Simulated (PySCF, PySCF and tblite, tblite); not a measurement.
# C8H10O: a path driven as rotation about a bond, and NMR exchange, part 2 of 2

PySCF and tblite. Atoms count from 0. Earlier steps stand in the parts before.

## 7. Shieldings, saddle of leg 1: CAM-B3LYP/pcSseg-1

Job settings and geometry (Å):

```
{"job": {"kind": "nmr", "xc": "CAM-B3LYP", "basis": "pcSseg-1", "pop": false}, "charge": 0, "multiplicity": 1}
C     -0.860374     1.224709    -1.603191
C     -0.591611     0.306603    -0.686280
C     -1.670617    -0.369031     0.118052
C     -1.690901     0.083699     1.577888
C      0.794235    -0.119178    -0.439577
C      1.595036     0.089650     0.719735
C      2.798706    -0.483086     0.455792
O      2.806803    -1.032491    -0.768836
C      1.596405    -0.804198    -1.306294
H     -0.080406     1.701545    -2.172182
H     -1.869222     1.539173    -1.812095
H     -1.515666    -1.450743     0.082403
H     -2.637482    -0.147616    -0.337990
H     -2.547756    -0.348680     2.089952
H     -0.789868    -0.235376     2.094070
H     -1.763420     1.167509     1.636221
H      1.318058     0.617808     1.608476
H      3.695644    -0.562463     1.037700
H      1.412436    -1.177834    -2.293844
```

Log:

```text
coarse grid: 15976 points
cycle   1  E = -385.6580175569  dE =  1.828e+00  |g| = 4.932e-01  |ddm| = 4.056e+00
cycle   2  E = -385.6703252332  dE = -1.231e-02  |g| = 4.952e-01  |ddm| = 7.869e-01
cycle   3  E = -385.7130281686  dE = -4.270e-02  |g| = 8.281e-02  |ddm| = 3.318e-01
cycle   4  E = -385.7139229566  dE = -8.948e-04  |g| = 4.191e-02  |ddm| = 8.495e-02
cycle   5  E = -385.7142904132  dE = -3.675e-04  |g| = 1.164e-02  |ddm| = 4.690e-02
cycle   6  E = -385.7143208522  dE = -3.044e-05  |g| = 3.222e-03  |ddm| = 1.351e-02
cycle   7  E = -385.7143232812  dE = -2.429e-06  |g| = 7.140e-04  |ddm| = 3.175e-03
final grid: 154592 points
cycle   8  E = -385.8012236636  dE = -4.206e-05  |g| = 4.713e-03  |ddm| = 2.668e-02
cycle   9  E = -385.8012246279  dE = -9.642e-07  |g| = 4.468e-03  |ddm| = 7.194e-03
cycle  10  E = -385.8012287055  dE = -4.078e-06  |g| = 8.859e-04  |ddm| = 3.351e-03
cycle  11  E = -385.8012288390  dE = -1.334e-07  |g| = 1.813e-04  |ddm| = 7.224e-04
cycle  12  E = -385.8012288451  dE = -6.160e-09  |g| = 8.331e-05  |ddm| = 2.077e-04
cycle  13  E = -385.8012288468  dE = -1.666e-09  |g| = 1.588e-05  |ddm| = 9.615e-05
cycle  14  E = -385.8012288468  dE = -6.571e-11  |g| = 6.396e-06  |ddm| = 2.100e-05
converged SCF energy = -385.8012288468

GIAO shielding tensors (ppm)
atom      isotropic    diamagn.    paramagn.     s11        s22        s33       span
  0 C       61.041     251.256    -190.215    -42.271     83.421    141.974    184.245
  1 C       27.397     257.130    -229.733   -101.657     30.824    153.023    254.679
  2 C      146.859     244.901     -98.042    134.639    136.219    169.719     35.080
  3 C      167.740     246.662     -78.922    153.172    167.164    182.884     29.712
  4 C       44.784     255.454    -210.669    -40.035     29.142    145.246    185.281
  5 C       63.363     249.802    -186.438    -31.495     68.726    152.859    184.354
  6 C       33.920     255.822    -221.902    -45.707     42.713    104.755    150.462
  7 O       39.367     400.569    -361.202   -101.552    -47.565    267.218    368.770
  8 C       37.072     253.988    -216.915    -36.593     47.945     99.864    136.457
  9 H       26.641      31.987      -5.346     23.134     25.245     31.544      8.409
 10 H       26.423      31.287      -4.863     23.343     25.288     30.639      7.295
 11 H       29.577      30.642      -1.065     26.060     28.994     33.677      7.617
 12 H       29.318      31.088      -1.770     24.733     29.015     34.205      9.472
 13 H       30.456      28.260       2.197     25.958     27.662     37.749     11.791
 14 H       30.034      31.518      -1.485     24.730     30.593     34.777     10.047
 15 H       30.705      30.469       0.235     27.590     28.649     35.875      8.284
 16 H       25.123      32.970      -7.847     22.754     24.284     28.331      5.577
 17 H       24.329      30.138      -5.809     21.427     25.396     26.163      4.737
 18 H       24.402      32.894      -8.491     21.573     24.520     27.115      5.542
```

Wall time 42 s (1 thread of Arm Neoverse V2, shared host); peak memory 1.1 GiB.

In short: HOMO -7.84 eV, LUMO 1.38 eV; dipole 0.81 D.

## 8. Shieldings, end: CAM-B3LYP/pcSseg-1

Job settings and geometry (Å):

```
{"job": {"kind": "nmr", "xc": "CAM-B3LYP", "basis": "pcSseg-1", "pop": false}, "charge": 0, "multiplicity": 1}
C     -1.058528     0.485258    -1.922738
C     -0.658625     0.031936    -0.738374
C     -1.637905    -0.275451     0.361532
C     -1.486935     0.705136     1.524747
C      0.753128    -0.174456    -0.433900
C      1.312025    -1.018856     0.572248
C      2.659401    -0.886200     0.476637
O      2.984757    -0.022923    -0.500285
C      1.835187     0.400977    -1.046639
H     -0.365047     0.702212    -2.716021
H     -2.100837     0.643580    -2.141231
H     -1.476551    -1.293557     0.722629
H     -2.653857    -0.216168    -0.032568
H     -2.196459     0.469393     2.314777
H     -0.481553     0.660767     1.936831
H     -1.672546     1.721701     1.184847
H      0.783117    -1.646579     1.259295
H      3.463951    -1.333623     1.026129
H      1.907303     1.117532    -1.840016
```

Log:

```text
coarse grid: 15976 points
cycle   1  E = -385.6585671935  dE =  1.843e+00  |g| = 4.978e-01  |ddm| = 4.119e+00
cycle   2  E = -385.6710724499  dE = -1.251e-02  |g| = 4.994e-01  |ddm| = 8.322e-01
cycle   3  E = -385.7153889878  dE = -4.432e-02  |g| = 8.050e-02  |ddm| = 3.453e-01
cycle   4  E = -385.7162264664  dE = -8.375e-04  |g| = 4.241e-02  |ddm| = 8.712e-02
cycle   5  E = -385.7166032388  dE = -3.768e-04  |g| = 1.145e-02  |ddm| = 4.684e-02
cycle   6  E = -385.7166331062  dE = -2.987e-05  |g| = 3.244e-03  |ddm| = 1.416e-02
cycle   7  E = -385.7166357786  dE = -2.672e-06  |g| = 7.895e-04  |ddm| = 3.369e-03
final grid: 154592 points
cycle   8  E = -385.8035508935  dE = -4.113e-05  |g| = 4.612e-03  |ddm| = 2.880e-02
cycle   9  E = -385.8035520036  dE = -1.110e-06  |g| = 4.280e-03  |ddm| = 7.505e-03
cycle  10  E = -385.8035557832  dE = -3.780e-06  |g| = 8.405e-04  |ddm| = 3.250e-03
cycle  11  E = -385.8035559003  dE = -1.171e-07  |g| = 1.819e-04  |ddm| = 6.948e-04
cycle  12  E = -385.8035559066  dE = -6.339e-09  |g| = 7.849e-05  |ddm| = 2.175e-04
cycle  13  E = -385.8035559081  dE = -1.497e-09  |g| = 1.722e-05  |ddm| = 9.572e-05
cycle  14  E = -385.8035559082  dE = -7.913e-11  |g| = 6.254e-06  |ddm| = 2.388e-05
converged SCF energy = -385.8035559082

GIAO shielding tensors (ppm)
atom      isotropic    diamagn.    paramagn.     s11        s22        s33       span
  0 C       69.215     252.669    -183.454    -34.056     91.436    150.266    184.322
  1 C       30.364     257.736    -227.372    -99.260     33.744    156.608    255.868
  2 C      150.695     246.121     -95.426    137.576    145.680    168.830     31.254
  3 C      167.992     246.563     -78.570    154.873    164.858    184.246     29.373
  4 C       48.416     255.865    -207.449    -31.211     33.904    142.556    173.767
  5 C       66.522     250.552    -184.031    -26.690     66.861    159.393    186.084
  6 C       33.069     255.380    -222.311    -48.077     43.810    103.474    151.552
  7 O       36.350     400.499    -364.149   -107.312    -51.368    267.729    375.040
  8 C       35.928     254.697    -218.770    -39.737     43.599    103.920    143.657
  9 H       26.267      32.875      -6.609     23.122     24.766     30.912      7.790
 10 H       26.561      31.152      -4.590     23.848     24.859     30.976      7.128
 11 H       29.195      31.521      -2.326     25.935     28.053     33.596      7.661
 12 H       29.441      30.991      -1.550     25.315     28.525     34.482      9.168
 13 H       30.618      28.543       2.075     26.674     27.274     37.906     11.231
 14 H       30.355      31.337      -0.982     25.109     31.772     34.184      9.075
 15 H       30.908      30.181       0.727     27.138     28.878     36.709      9.571
 16 H       25.124      33.056      -7.932     22.673     24.125     28.574      5.901
 17 H       24.316      30.023      -5.707     21.399     25.418     26.130      4.731
 18 H       23.898      33.673      -9.776     20.492     24.289     26.912      6.421
```

Wall time 42 s (1 thread of Arm Neoverse V2, shared host); peak memory 1.1 GiB.

This run: HOMO -7.52 eV, LUMO 0.70 eV; dipole 0.79 D.

## 9. The path in numbers

Job settings and geometry (Å):

```
{"job": {"smiles": "C=C(CC)c1ccoc1", "charge": 0, "mult": 1, "motion": "rotation", "what": "aryl carbonyl or vinyl", "atoms": [4, 1], "drives": [{"terms": [["t", [5, 4, 1, 0], 0.25], ["t", [5, 4, 1, 2], 0.25], ["t", [8, 4, 1, 0], 0.25], ["t", [8, 4, 1, 2], 0.25]], "by": 180, "n": 12}], "study": "path", "level": {"kind": "nmr", "xc": "CAM-B3LYP", "basis": "pcSseg-1"}, "fields": [100, 250, 360], "first": 4, "seed": 28, "kind": "path"}, "charge": 0, "multiplicity": 1}
C     -0.719045     1.742551    -1.027554
C     -0.530915     0.514708    -0.551662
C     -1.692333    -0.388066    -0.233241
C     -1.868709    -0.547921     1.277097
C      0.802731    -0.011956    -0.292604
C      2.027662     0.719509    -0.223262
C      3.001223    -0.188683     0.035197
O      2.485575    -1.426333     0.130595
C      1.161821    -1.314595    -0.063784
H      0.097647     2.403810    -1.256984
H     -1.707546     2.125638    -1.215478
H     -1.532020    -1.367871    -0.687561
H     -2.604337     0.035407    -0.657504
H     -2.708500    -1.204216     1.493780
H     -0.972628    -0.969289     1.726007
H     -2.058498     0.419756     1.736215
H      2.155116     1.775688    -0.336907
H      4.059928    -0.086367     0.169449
H      0.593024    -2.222518    -0.029260
```

Log:

```text
stationary points (kcal/mol above the start)
  n  kind          group   xTB      DFT    lowest mode
  0  minimum      C1       0.00     0.00      36.3
  1  saddle       C1       2.95     2.23     -36.0
  2  minimum      C1       0.36     0.69      41.8

GFN2-xTB energies: T/K, barrier G, reaction G (kcal/mol), k forward, k back (1/s)
 150.00     2.88     0.33   1.97e+08   6.05e+08
 200.00     2.97     0.34   2.39e+09   5.57e+09
 250.00     3.07     0.34   1.09e+10   2.15e+10
 298.15     3.18     0.34   2.92e+10   5.22e+10
 350.00     3.31     0.35    6.3e+10   1.04e+11
 400.00     3.44     0.35    1.1e+11   1.71e+11
 500.00     3.74     0.36   2.42e+11   3.48e+11

CAM-B3LYP/pcSseg-1 + D3(BJ) energies: T/K, barrier G, reaction G (kcal/mol), k forward, k back (1/s)
 150.00     2.16     0.66   2.22e+09   2.06e+10
 200.00     2.25     0.67   1.47e+10   7.87e+10
 250.00     2.34     0.67   4.65e+10   1.79e+11
 298.15     2.45     0.67   9.88e+10   3.08e+11
 350.00     2.58     0.68   1.78e+11   4.71e+11
 400.00     2.72     0.68   2.73e+11   6.43e+11
 500.00     3.02     0.69   5.01e+11      1e+12
```

Hardware: 1 thread of Arm Neoverse V2, shared host.

Barriers by level (kcal/mol; entropies in cal/(mol K)). Zero-point and thermal terms come from xTB in every row. ΔG‡ leaves symmetry out; the rate counts one path; effective ΔG‡, where given, is the barrier that would give that rate by Eyring's equation alone:

```tsv
level	ΔE‡	with zero-point	ΔH‡	ΔS‡	ΔG‡ (298 K)	ΔE of reaction	k at 298 K (1/s)	effective ΔG‡
GFN2-xTB	2.95	2.75	2.32	-2.9	3.18	0.36	2.9e+10	3.18
CAM-B3LYP/pcSseg-1 + D3(BJ)	2.23	2.02	1.60	-2.9	2.45	0.69	9.9e+10	2.45
```

Sites that the driver pairs across this motion, and where their lines would merge (no couplings; faster rotations or exchange between molecules can average them sooner):

```tsv
nucleus	sites: shielding (ppm)	proton frequency (MHz)	spread (Hz)	coalescence (K)	lines at 298 K
¹⁷O	O7: 40.4; O7 (end): 36.3	360	199	below 40	–
¹H	H18: 24.29; H18 (end): 23.90	360	142	below 40	–
¹³C	C0: 68.1; C0 (end): 69.2	360	101	below 40	–
¹H	H16: 24.86; H16 (end): 25.12	360	94	below 40	–
¹³C	C8: 36.6; C8 (end): 35.9	360	63	below 40	–
¹³C	C4: 49.1; C4 (end): 48.4	360	63	below 40	–
¹³C	C2: 151.3; C2 (end): 150.7	360	58	below 40	–
¹³C	C3: 167.4; C3 (end): 168.0	360	58	below 40	–
```

Rows that set an atom against itself at the end compare its shielding in the two forms.

Lines of quadrupolar nuclei are broad, so their coalescence could hardly be seen.

## 10. Summary of results

The summary covers parts 1 to 2.

```
                             quantity                             value
barrier (CAM-B3LYP/pcSseg-1 + D3(BJ))  ΔE‡ 2.2, ΔG‡(298 K) 2.5 kcal/mol
                   barrier (GFN2-xTB)                  ΔE‡ 3.0 kcal/mol
                        rate at 298 K                       9.9e+10 s⁻¹
                      end of the path       0.7 kcal/mol from the start
```

What this shows: The barrier is 2.2 kcal/mol at the DFT level (xTB: 3.0); with thermal terms and the count of paths the DFT value gives a rate of 9.9e+10 s⁻¹ at 298 K. An error of 1.4 kcal/mol changes that rate tenfold.
